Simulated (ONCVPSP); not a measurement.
# An ONCV potential for phosphorus, from input to tests

Do these settings give a usable potential? It is generated, then checked for transferability, scattering, ghosts and hardness.

The numbers are computed with ONCVPSP 4.0.1.1 (patched build) (PBEsol, scalar-relativistic, spin-unpolarised reference atom).

## (1) Starting point

Typed settings, in words:

* element: phosphorus (P, Z = 15)
* type: optimised norm-conserving Vanderbilt (ONCV)
* frozen core: [Ne]
* valence charge: 5
* reference configuration: 3s2 3p1 (charge +2)
* partial waves: 3s: rc 1.60 bohr, ncon 4, nbas 7, qcut 3.3 1/bohr, 2 projectors, debl 2.4 Ha; 3p: rc 1.30 bohr, ncon 4, nbas 7, qcut 6.3 1/bohr, 2 projectors, debl 3.8 Ha; d scattering state at 0.07 Ha: rc 1.75 bohr, ncon 3, nbas 7, qcut 5.7 1/bohr, 2 projectors, debl 1.4 Ha
* local potential: polynomial inside 1.15 bohr (lpopt 5, dvloc0 2 Ha)
* core correction: Teter function, fcfact 5.5, rcfact 1

The nodes and maxima of the atom's own shells, from an earlier all-electron run, set the scale for the radii.

All-electron outer shells of the reference configuration (PBEsol, scalar-relativistic, ld1.x):

```
shell  level (eV)  outermost node (bohr)  outermost maximum (bohr)
   2s     -197.08                   0.14                      0.42
   2p     -147.90                      –                      0.36
   3s      -33.90                   0.65                      1.52
   3p      -24.24                   0.63                      1.68
```

## (2) The generation run

P.dat

```
# ATOM AND REFERENCE CONFIGURATION
# atsym  z   nc   nv     iexc    psfile
  P 15.00    3    2  -116133      upf
#
#   n    l    f
    1    0    2.00
    2    0    2.00
    2    1    6.00
    3    0    2.00
    3    1    1.00
#
# PSEUDOPOTENTIAL AND OPTIMIZATION
# lmax
    2
#
#   l,   rc,      ep,       ncon, nbas, qcut
    0    1.60    0.00    4    7    3.30
    1    1.30    0.00    4    7    6.30
    2    1.75    0.07    3    7    5.70
#
# LOCAL POTENTIAL
# lloc, lpopt,  rc(5),   dvloc0
    4    5    1.15    2.00
#
# VANDERBILT-KLEINMAN-BYLANDER PROJECTORs
# l, nproj, debl
    0    2    2.40
    1    2    3.80
    2    2    1.40
#
# MODEL CORE CHARGE
# icmod, fcfact, rcfact
    3    5.50    1.00
#
# LOG DERIVATIVE ANALYSIS
# epsh1, epsh2, depsh
   -3.00    5.00    0.02
#
# OUTPUT GRID
# rlmax, drl
    6.00    0.01
#
# TEST CONFIGURATIONS
# ncnf
    4
# nvcnf
#   n    l    f
    2
    3    0    2.00
    3    1    3.00
#
    2
    3    0    2.00
    3    1    2.00
#
    2
    3    0    2.00
    3    1    0.00
#
    2
    3    0    1.00
    3    1    3.00
#
```

On the command line:

```
oncvpsp.x < P.dat > P.out
```

Output in P.out (without the consistency checks and plot data):

```text
ONCVPSP  (Optimized Norm-Conservinng Vanderbilt PSeudopotential)
scalar-relativistic version 4.0.1.1, modified

#   n    l    f        energy (Ha)
    1    0    2.00    -7.7337516E+01
    2    0    2.00    -7.2426490E+00
    2    1    6.00    -5.4354179E+00
    3    0    2.00    -1.2456871E+00
    3    1    1.00    -8.9082118E-01

Reference configufation results
  iterations    25
  all-electron total energy (Ha)   -3.40254658D+02

Begin loop to  construct optimized pseudo wave functions
and semi-local pseudopoentials for all angular momenta

   Wellstate for l =  0  n =  5
     eigenvalue =   1.1543
     asymptotic potential =   1.6543
     half-point radius =  3.4526

Calculating optimized projector #   1

 for l=   0

    Fraction of norm inside rc  0.446541
    Optimizing pswf for qcut=   3.30 a_B^-1,  ecut=   5.43 Ha
    Residual kinetic energy error=  2.19D-02 Ha

    Energy error per electron        Cutoff
         Ha          eV             Ha
         0.01000     0.27211        7.30
         0.00100     0.02721       37.27
         0.00010     0.00272       46.99
         0.00001     0.00027       56.67

Calculating optimized projector #   2

 for l=   0

    Fraction of norm inside rc  0.071207
    Optimizing pswf for qcut=   3.30 a_B^-1,  ecut=   5.43 Ha
    Residual kinetic energy error=  4.09D-02 Ha

    Energy error per electron        Cutoff
         Ha          eV             Ha
         0.01000     0.27211        7.56
         0.00100     0.02721       20.32
         0.00010     0.00272       42.42
         0.00001     0.00027       68.07

   Wellstate for l =  1  n =  5
     eigenvalue =   2.9092
     asymptotic potential =   3.4092
     half-point radius =  2.5550

Calculating optimized projector #   1

 for l=   1

    Fraction of norm inside rc  0.176121
    Optimizing pswf for qcut=   6.28 a_B^-1,  ecut=  19.74 Ha
    Residual kinetic energy error=  1.51D-03 Ha

    Energy error per electron        Cutoff
         Ha          eV             Ha
         0.01000     0.27211        3.67
         0.00100     0.02721       27.49
         0.00010     0.00272       81.51
         0.00001     0.00027      109.06

Calculating optimized projector #   2

 for l=   1

    Fraction of norm inside rc  0.065211
    Optimizing pswf for qcut=   6.28 a_B^-1,  ecut=  19.74 Ha
    Residual kinetic energy error=  4.32D-02 Ha

    Energy error per electron        Cutoff
         Ha          eV             Ha
         0.01000     0.27211       59.25
         0.00100     0.02721      113.68
         0.00010     0.00272      131.85
         0.00001     0.00027      199.99

WARNING wellstate: moderately localized bound state found for n= 3 l=  2
WARNING scattering state with energy  0.05000000
WARNING will be used for the first projector

   Wellstate for l =  2  n =  4
     eigenvalue =   0.0500
     asymptotic potential =   0.5500
     half-point radius =  5.3963

   Wellstate for l =  2  n =  5
     eigenvalue =   1.4500
     asymptotic potential =   1.9500
     half-point radius =  3.8271

Calculating optimized projector #   1

 for l=   2

    Fraction of norm inside rc  0.158923
    Optimizing pswf for qcut=   5.69 a_B^-1,  ecut=  16.20 Ha
    Residual kinetic energy error=  2.76D-04 Ha

    Energy error per electron        Cutoff
         Ha          eV             Ha
         0.01000     0.27211        9.96
         0.00100     0.02721       14.00
         0.00010     0.00272       27.10
         0.00001     0.00027       73.78

Calculating optimized projector #   2

 for l=   2

    Fraction of norm inside rc  0.119498
    Optimizing pswf for qcut=   5.69 a_B^-1,  ecut=  16.20 Ha
    Residual kinetic energy error=  2.62D-03 Ha

    Energy error per electron        Cutoff
         Ha          eV             Ha
         0.01000     0.27211       13.63
         0.00100     0.02721       18.02
         0.00010     0.00272       45.64
         0.00001     0.00027       75.61

Construct Vanderbilt / Kleinmman-Bylander projectors

B matrix Hermiticity error, ll=   0
   1   2   -1.1386E-04

  Orthonormal projector coefficients  7.4416E+00  1.6332E+00

B matrix Hermiticity error, ll=   1
   1   2   -1.5701E-04

  Orthonormal projector coefficients  5.5553E+01  2.0554E+00

B matrix Hermiticity error, ll=   2
   1   2    3.4056E-05

  Orthonormal projector coefficients -3.1864E+00 -1.0741E+00

Model core correction analysis
  based on d2Exc/dn_idn_j

d2excae - all-electron derivatives

   -5.080071D-02   -4.579747D-02
   -4.579743D-02   -4.474534D-02

d2excps - pseudofunction derivatives with no core correction

   -5.481785D-02   -4.876708D-02
   -4.876907D-02   -4.698416D-02

rms 2nd derivative error    3.114440E-03

rmatch, rhocmatch    1.0660    1.0002

Teter function model core charge with specified parameters

d2excps - pseudofunction derivatives with core correction

   -5.273367D-02   -4.752913D-02
   -4.753180D-02   -4.611417D-02

rms 2nd derivative error    1.704165E-03

Pseudoatom total energy   -5.350186

Diagnostic tests using Vanderbilt-Kleinman-Bylander pseudopotentials
  1 or more projectors used as specified by nproj input data

   l    rcore       rmatch      e in        delta e   norm test  slope test

   0   1.6011794   1.6497947  -1.2456871  -0.0000050   1.0000360   1.0000676
   0   1.6011794   1.6497947   1.1543129   0.0000001   1.0002246   1.0002246

   1   1.3064977   1.3461658  -0.8908212   0.0000075   1.0000375   1.0000289
   1   1.3064977   1.3461658   2.9091788   0.0000144   1.0002671   1.0002671

   2   1.7514983   1.8046776   0.0500000  -0.0001377   1.0000007   1.0000007
   2   1.7514983   1.8046776   1.4500000   0.0000023   1.0001339   1.0001339

 Testing for bound ghosts
   n   l    E NL Schr. Eq   E Basis Diag.   E Cutoff

   1   0       -1.245692       -1.243930     72.89

   2   1       -0.890814       -0.856024    128.70

   3   2       -0.439007       -0.415824     84.14

 Testing for highly-localized positive-energy ghosts
       l    <radius>/rc     E Basis Diag.   E Cutoff

       0        0.872542        4.784828     72.89  WARNING - GHOST(+)

       1        0.745693       67.537804    128.70  WARNING - GHOST(+)

       1        0.554896      135.503513    128.70  WARNING - GHOST(+)

Test configuration 0

   n   l     f        eae           eps        diff
   1   0  2.0000  -77.33751556
   2   0  2.0000   -7.24264896
   2   1  6.0000   -5.43541786
   3   0  2.0000   -1.24568710   -1.24569205   -4.96D-06
   3   1  1.0000   -0.89082118   -0.89081367    7.51D-06

    Total energies and differences
      AE_ref= -3.40254658D+02  AE_tst= -3.40254658D+02  dif=  0.00D+00
      PS_ref= -5.35018600D+00  PS_tst= -5.35018600D+00  dif=  8.88D-16
      PSP excitation error= -8.88D-16

Test configuration 1

   n   l     f        eae           eps        diff
   1   0  2.0000  -76.44862841
   2   0  2.0000   -6.37853986
   2   1  6.0000   -4.56907659
   3   0  2.0000   -0.51144803   -0.51157661   -1.29D-04
   3   1  3.0000   -0.20137692   -0.20147250   -9.56D-05

    Total energies and differences
      AE_ref= -3.40254658D+02  AE_tst= -3.41313405D+02  dif= -1.06D+00
      PS_ref= -5.35018600D+00  PS_tst= -6.40933343D+00  dif= -1.06D+00
      PSP excitation error=  4.00D-04

Test configuration 2

   n   l     f        eae           eps        diff
   1   0  2.0000  -76.84685028
   2   0  2.0000   -6.76886262
   2   1  6.0000   -4.96014388
   3   0  2.0000   -0.85361955   -0.85385392   -2.34D-04
   3   1  2.0000   -0.52112793   -0.52136081   -2.33D-04

    Total energies and differences
      AE_ref= -3.40254658D+02  AE_tst= -3.40957002D+02  dif= -7.02D-01
      PS_ref= -5.35018600D+00  PS_tst= -6.05272970D+00  dif= -7.03D-01
      PSP excitation error=  2.00D-04

Test configuration 3

   n   l     f        eae           eps        diff
   1   0  2.0000  -77.91121725
   2   0  2.0000   -7.78884826
   2   1  6.0000   -5.98397377
   3   0  2.0000   -1.67407012   -1.67309833    9.72D-04

    Total energies and differences
      AE_ref= -3.40254658D+02  AE_tst= -3.39162989D+02  dif=  1.09D+00
      PS_ref= -5.35018600D+00  PS_tst= -4.25891601D+00  dif=  1.09D+00
      PSP excitation error=  3.99D-04

Test configuration 4

   n   l     f        eae           eps        diff
   1   0  2.0000  -76.90217550
   2   0  2.0000   -6.82328011
   2   1  6.0000   -5.01397400
   3   0  1.0000   -0.87891771   -0.87931325   -3.96D-04
   3   1  3.0000   -0.54297870   -0.54320253   -2.24D-04

    Total energies and differences
      AE_ref= -3.40254658D+02  AE_tst= -3.40622769D+02  dif= -3.68D-01
      PS_ref= -5.35018600D+00  PS_tst= -5.71840501D+00  dif= -3.68D-01
      PSP excitation error=  1.08D-04
```

Wall time 4.5 s (1 thread of Neoverse-N1, shared host).

The projector energies used in the d channel were 0.050, 1.450 Ha; the program set a typed value aside.

All-electron and pseudo partial waves u(r) = r·R(r), from the program's wave files:

| r (bohr) | 3p AE | 3p PS |
| --- | --- | --- |
| 0.088 | -0.1344 | 0.0071 |
| 0.175 | -0.2901 | 0.0267 |
| 0.262 | -0.3575 | 0.0558 |
| 0.350 | -0.3401 | 0.0930 |
| 0.438 | -0.2638 | 0.1381 |
| 0.525 | -0.1551 | 0.1906 |
| 0.612 | -0.0317 | 0.2490 |
| 0.700 | 0.0958 | 0.3098 |
| 0.788 | 0.2179 | 0.3679 |
| 0.875 | 0.3288 | 0.4218 |
| 0.962 | 0.4274 | 0.4750 |
| 1.050 | 0.5136 | 0.5314 |
| 1.138 | 0.5863 | 0.5901 |
| 1.225 | 0.6450 | 0.6452 |
| 1.312 | 0.6912 | 0.6911 |
| 1.400 | 0.7259 | 0.7259 |
| 1.487 | 0.7494 | 0.7494 |
| 1.575 | 0.7634 | 0.7634 |
| 1.662 | 0.7685 | 0.7685 |
| 1.750 | 0.7663 | 0.7662 |
| 1.838 | 0.7574 | 0.7574 |
| 1.925 | 0.7433 | 0.7433 |
| 2.012 | 0.7248 | 0.7248 |
| 2.100 | 0.7024 | 0.7024 |
| 2.188 | 0.6772 | 0.6772 |
| 2.275 | 0.6502 | 0.6502 |

Densities times 4π (e/bohr³); a dash where the program caps the true core:

| r (bohr) | pseudo valence | true core | model core |
| --- | --- | --- | --- |
| 0.088 | 0.2814 | – | 5.384 |
| 0.262 | 0.4006 | – | 4.54 |
| 0.438 | 0.5505 | – | 3.197 |
| 0.612 | 0.6698 | – | 1.871 |
| 0.788 | 0.7723 | – | 0.878 |
| 0.962 | 0.8923 | 2.114 | 0.3227 |
| 1.138 | 1.013 | 0.5968 | 0.084 |
| 1.312 | 1.021 | 0.1721 | 0.0134 |
| 1.487 | 0.8906 | 0.0496 | 0.0006654 |
| 1.662 | 0.7065 | 0.01438 | 4.835e-05 |
| 1.838 | 0.5275 | 0.004155 | 9.889e-05 |
| 2.012 | 0.3793 | 0.001227 | 1.441e-05 |
| 2.188 | 0.2636 | 0.0003588 | 1.318e-06 |

## (3) Transferability, from the output's test configurations

Energies count from the reference configuration 3s2 3p1; the error is all-electron less pseudo.

| valence configuration | charge | ΔE all-electron (eV) | error AE − PS (meV) |
| --- | --- | --- | --- |
| 3s2 3p3 | 0 | -28.810 | +11 |
| 3s2 3p2 | +1 | -19.112 | +5.4 |
| 3s2 3p0 | +3 | 29.706 | +11 |
| 3s1 3p3 | +1 | -10.017 | +2.9 |

## (4) Does it scatter like the atom?

Taken from the files of the generation run. The phase is arctan(r·R′/R) of the radial function R, unwrapped, with energies in Ha. A pole is an energy at which the radial function vanishes at the test radius. The pseudo phase is shifted by a multiple of π to meet the all-electron one at the reference energy. Levels narrower than the energy grid can be missing from the poles. The last column is the largest difference on the grid between −0.5 and +0.5 Ha.

| channel | radius (bohr) | reference (Ha) | poles AE | poles PS | window around the reference with phases within 0.05 rad (Ha) | largest difference near zero (rad) |
| --- | --- | --- | --- | --- | --- | --- |
| s | 1.62 | -1.25 | 1.22 | 1.22 | below 3.6 | 0.000 |
| p | 1.32 | -0.89 | 4.22 | 4.16 | the whole range | 0.003 |
| d | 1.77 | 0.05 | 1.29 | 1.29 | the whole range | 0.000 |

Phases (rad) along the scan:

| E (Ha) | p AE | p PS | s AE | s PS |
| --- | --- | --- | --- | --- |
| -2.98 | 1.012 | 0.989 | 0.895 | 0.892 |
| -2.54 | 0.902 | 0.885 | 0.650 | 0.647 |
| -2.10 | 0.744 | 0.733 | 0.191 | 0.189 |
| -1.66 | 0.508 | 0.502 | -0.452 | -0.453 |
| -1.22 | 0.163 | 0.162 | -0.928 | -0.928 |
| -0.78 | -0.260 | -0.260 | -1.185 | -1.185 |
| -0.34 | -0.642 | -0.644 | -1.331 | -1.331 |
| 0.10 | -0.914 | -0.917 | -1.425 | -1.425 |
| 0.54 | -1.095 | -1.098 | -1.493 | -1.493 |
| 0.98 | -1.218 | -1.220 | -1.546 | -1.546 |
| 1.42 | -1.305 | -1.307 | -1.591 | -1.591 |
| 1.86 | -1.371 | -1.372 | -1.633 | -1.634 |
| 2.30 | -1.423 | -1.423 | -1.676 | -1.678 |
| 2.74 | -1.465 | -1.465 | -1.724 | -1.729 |
| 3.18 | -1.501 | -1.501 | -1.783 | -1.798 |
| 3.62 | -1.532 | -1.533 | -1.863 | -1.914 |
| 4.06 | -1.561 | -1.564 | -1.989 | -2.219 |
| 4.50 | -1.588 | -1.595 | -2.222 | -3.688 |
| 4.94 | -1.614 | -1.628 | -2.730 | -4.544 |

## (5) Plane-wave cutoff and ghosts

Read off the output, the cutoffs (Ha) at which the residual kinetic energy of the hardest occupied pseudo-wave falls to 1 and 0.1 mHa per electron: 37 Ha and 82 Ha.

The program's own ghost test: no bound ghost flagged; GHOST(+) flagged for s at 130.2 eV, p at 1837.8 eV, p at 3687.2 eV.

Cutoff (Ha) at which the first wave of each channel reaches a given error (Ha per electron):

| error | s | p | d |
| --- | --- | --- | --- |
| 1.0e-02 | 7.3 | 3.7 | 10.0 |
| 3.2e-03 | 19.1 | 5.2 | 12.1 |
| 1.0e-03 | 37.3 | 27.5 | 14.0 |
| 3.2e-04 | 42.9 | 71.2 | 16.3 |
| 1.0e-04 | 47.0 | 81.5 | 27.1 |
| 3.2e-05 | 50.7 | 89.2 | 57.9 |
| 1.0e-05 | 56.7 | 109.1 | 73.8 |

## (6) Outcome

```
                                                quantity                                                                value
  cutoffs for 1 and 0.1 mHa per electron, occupied waves                                                      37 Ha and 82 Ha
                                            bound ghosts                                                           none found
                                          GHOST(+) flags  s at 130 eV, p at 1838 eV (1 near or above the test basis's cutoff)
                            largest test error (AE − PS)                                                 +11 meV, for 3s2 3p3
largest phase difference near zero energy, channels read                                                            0.003 rad
 rms error of d²Exc/dn², without and with the model core                                                    3.11 and 1.70 mHa
                 projector energies reset by the program                                                   d: 0.050, 1.450 Ha
```

By total energies transferability is good: the largest error is 11 meV on 28.8 eV, for 3s2 3p3. It counts as hard, with 37 Ha needed at the looser tolerance. At the looser tolerance the 3s wave is the slowest; 3p needs 27 Ha. The program's ghost test flags no bound state. Near zero energy the phases of the channels with partial waves agree within 0.003 rad. The program also flags highly localised states, GHOST(+) (s, p). All of this concerns the isolated atom, not yet a solid.
